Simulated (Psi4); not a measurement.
# BNH2Cl2 (SMILES NB(Cl)Cl): BHLYP/6-311+G(d,p)

Aim: the vertical ionisation energy of BNH2Cl2 at BHLYP/6-311+G**, from 2 runs. 

The results are computed with Psi4 1.11.

1 further run of the same task is left out (set aside as unsound or not needed).

## 1. The molecule

BNH2Cl2 has 6 atoms, charge 0, and is taken as a singlet. As SMILES, `NB(Cl)Cl`. Geometry: relaxed at GFN2-xTB.

Bond lengths: B1–Cl2 1.734 Å, B1–Cl3 1.733 Å, B1–N4 1.386 Å, N4–H5 1.006 Å, N4–H6 1.006 Å. Angles: Cl2–B1–Cl3 120.4°, Cl2–B1–N4 119.7°, Cl3–B1–N4 119.8°, B1–N4–H5 123.3°, B1–N4–H6 123.0°, H5–N4–H6 113.7°.

## 2. The energy at BHLYP/6-311+G(d,p)

bcl2h2n.in

```
memory 1600 MB

molecule {
  0 1
  B
  Cl 1 r2
  Cl 1 r3 2 a3
  N 1 r4 3 a4 2 d4
  H 4 r5 1 a5 3 d5
  H 4 r6 5 a6 1 d6

  r2 = 1.73428
  r3 = 1.733171
  a3 = 120.44442
  r4 = 1.385896
  a4 = 119.84677
  d4 = -179.90685
  r5 = 1.006321
  a5 = 123.2737
  d5 = 0.2979
  r6 = 1.006132
  a6 = 113.67979
  d6 = -179.6988
  symmetry c1
}

set puream true
set e_convergence 1e-09
set d_convergence 1e-08
set scf_type pk
set dft_radial_points 99
set dft_spherical_points 590

result, w = energy("bhhlyp/6-311+G**", return_wfn=True)
oeprop(w, "WIBERG_LOWDIN_INDICES", "MULLIKEN_CHARGES", "MAYER_INDICES", title="BHHLYP")
```

The run is started by

```console
psi4 -i bcl2h2n.in -o bcl2h2n.out -n 1
```

bcl2h2n.out:

```text
[...]
  Running in c1 symmetry.
[...]
  Nuclear repulsion =  184.008206437688386
[...]
  Multiplicity = 1
[...]
  Nalpha       = 24
  Nbeta        = 24
[...]
    Number of basis functions: 116
[...]
   @RKS iter   1: -1001.13167140203109   -1.42265e-01   6.30634e-03 ADIIS/DIIS
[...]
   @RKS iter  10: -1001.34637936685556   -2.66027e-11   8.75292e-09 DIIS
[...]
    Orbital Energies [Eh]
    ---------------------
    Doubly Occupied:
       1A   -102.809205     2A   -102.809044     3A    -14.817399
       4A     -9.888087     5A     -9.887904     6A     -7.539295
       7A     -7.539115     8A     -7.534917     9A     -7.534736
      10A     -7.534138    11A     -7.533961    12A     -7.179036
      13A     -1.032078    14A     -0.963506    15A     -0.941188
      16A     -0.631567    17A     -0.614318    18A     -0.533586
      19A     -0.474874    20A     -0.456199    21A     -0.402973
      22A     -0.388977    23A     -0.374594    24A     -0.362618
[...]
  @RKS Final Energy: -1001.34637936685556
   => Energetics <=
    Nuclear Repulsion Energy =            184.0082064376883864
    One-Electron Energy =               -1746.0512959741267878
    Two-Electron Energy =                 595.7860258062054299
    DFT Exchange-Correlation Energy =     -35.0893156366225369
    Empirical Dispersion Energy =           0.0000000000000000
    VV10 Nonlocal Energy =                  0.0000000000000000
    Total Energy =                      -1001.3463793668555581
[...]
 Multipole Moments:
 ------------------------------------------------------------------------------------
     Multipole            Electronic (a.u.)      Nuclear  (a.u.)        Total (a.u.)
 ------------------------------------------------------------------------------------
 L = 1.  Multiply by 2.5417464519 to convert [e a0] to [Debye]
 Dipole X            :         -0.0062882            0.0099983            0.0037101
 Dipole Y            :          3.2633639           -4.2173233           -0.9539594
 Dipole Z            :          1.8587948           -2.4061943           -0.5473994
 Magnitude           :                                                    1.0998630
[...]
  Mulliken Charges: (a.u.)
   Center  Symbol    Alpha    Beta     Spin     Total
       1     B     2.42225  2.42225  0.00000  0.15550
       2    CL     8.54008  8.54008  0.00000 -0.08015
       3    CL     8.53982  8.53982  0.00000 -0.07965
       4     N     3.76992  3.76992  0.00000 -0.53984
       5     H     0.36391  0.36391  0.00000  0.27217
       6     H     0.36402  0.36402  0.00000  0.27196
   Total alpha = 24.00000, Total beta = 24.00000, Total charge =  0.00000
  Mayer Bond Indices:
[...]
```

Run time: 18 s. Hardware: 1 thread of Intel Xeon Platinum 8375C at 2.90GHz (Ice Lake), shared host; peak memory 0.68 GiB.

## 3. The doublet cation: energy and gradient at UBHLYP/6-311+G(d,p)

input.dat

```
memory 1600 MB

molecule molecule1 {
  1 2
  B
  Cl 1 R2
  Cl 1 R3 2 A3
  N 1 R4 3 A4 2 D4
  H 4 R5 1 A5 3 D5
  H 4 R6 5 A6 1 D6

  R2 = 1.73428
  R3 = 1.733171
  A3 = 120.44442
  R4 = 1.385896
  A4 = 119.84677
  D4 = -179.90685
  R5 = 1.006321
  A5 = 123.2737
  D5 = 0.2979
  R6 = 1.006132
  A6 = 113.67979
  D6 = -179.6988
  symmetry c1
}

set {
  basis                6-311+G**
  reference            uks
  puream               true
  e_convergence        1e-09
  d_convergence        1e-08
  scf_type             pk
  dft_radial_points    99
  dft_spherical_points 590
  maxiter              200
}

energy_value, wavefunction = gradient('bhhlyp', return_wfn=True)
oeprop(wavefunction, 'MAYER_INDICES', 'WIBERG_LOWDIN_INDICES', 'LOWDIN_CHARGES')
print_variables()
```

The run is started by

```console
psi4 input.dat output.dat -n 1
```

output.dat, shortened:

```text
[...]
  Running in c1 symmetry.
[...]
  Nuclear repulsion =  184.008206437688386
[...]
  Multiplicity = 2
[...]
  Nalpha       = 24
  Nbeta        = 23
[...]
    Number of basis functions: 116
[...]
   @UKS iter   1: -1000.72167259810271    2.67734e-01   6.08372e-03 ADIIS/DIIS
[...]
   @UKS iter  21: -1000.92559068195294   -6.93490e-12   9.65514e-09 DIIS
[...]
   @S^2 Observed:                7.603112749E-01
[...]
  @UKS Final Energy: -1000.92559068195294
   => Energetics <=
    Nuclear Repulsion Energy =            184.0082064376883864
    One-Electron Energy =               -1733.4024624616918118
    Two-Electron Energy =                 583.3684850925430965
    DFT Exchange-Correlation Energy =     -34.8998197504925614
    Empirical Dispersion Energy =           0.0000000000000000
    VV10 Nonlocal Energy =                  0.0000000000000000
    Total Energy =                      -1000.9255906819529400
[...]
 Multipole Moments:
 ------------------------------------------------------------------------------------
     Multipole            Electronic (a.u.)      Nuclear  (a.u.)        Total (a.u.)
 ------------------------------------------------------------------------------------
 L = 1.  Multiply by 2.5417464519 to convert [e a0] to [Debye]
 Dipole X            :         -0.0065462            0.0099983            0.0034521
 Dipole Y            :          3.5124245           -4.2173233           -0.7048989
 Dipole Z            :          2.0083727           -2.4061943           -0.3978215
 Magnitude           :                                                    0.8094173
[...]
  -Total Gradient:
     Atom            X                  Y                   Z
    ------   -----------------  -----------------  -----------------
       1       -0.000164326476     0.066554160127     0.037985627197
       2        0.000122932061    -0.020237617022    -0.015536779215
       3       -0.000009160510    -0.023773989659    -0.009463009816
       4       -0.000095967803    -0.021878490662    -0.012546250539
       5        0.000196695482     0.000317606855    -0.001670123358
       6       -0.000050000662    -0.000978662428     0.001232157651
[...]
```

Run time: 52 s. Hardware: 1 thread of Intel Xeon Platinum 8375C at 2.90GHz (Ice Lake), shared host; peak memory 0.68 GiB.

## 4. What came out

At BHLYP/6-311+G**:

| quantity | value |
| --- | --- |
| singlet BNH2Cl2: total energy | -1001.34638 Eh |
| singlet BNH2Cl2: dipole moment | 2.80 D |
| singlet BNH2Cl2: HOMO energy | -9.87 eV |
| singlet BNH2Cl2: LUMO energy | 0.16 eV |
| singlet BNH2Cl2: HOMO–LUMO gap | 10.03 eV |
| doublet cation: total energy | -1000.92559 Eh |
| doublet cation: HOMO energy (highest over α and β) | -15.55 eV |
| doublet cation: LUMO energy (lowest over α and β) | -12.73 eV |
| doublet cation: ⟨S²⟩ | 0.760 |
| doublet cation: largest force on an atom | 3.941 eV/Å |
| vertical ionisation energy (to the doublet cation) | 11.450 eV |

In words: Removing an electron at fixed nuclei costs 11.45 eV (1105 kJ/mol). −ε(HOMO) before ionisation, 9.87 eV, is 1.58 eV below this ionisation energy. Mulliken charges (singlet BNH2Cl2) run from -0.54 on N4 to +0.27 on H5; in a basis this large or diffuse they mean little.
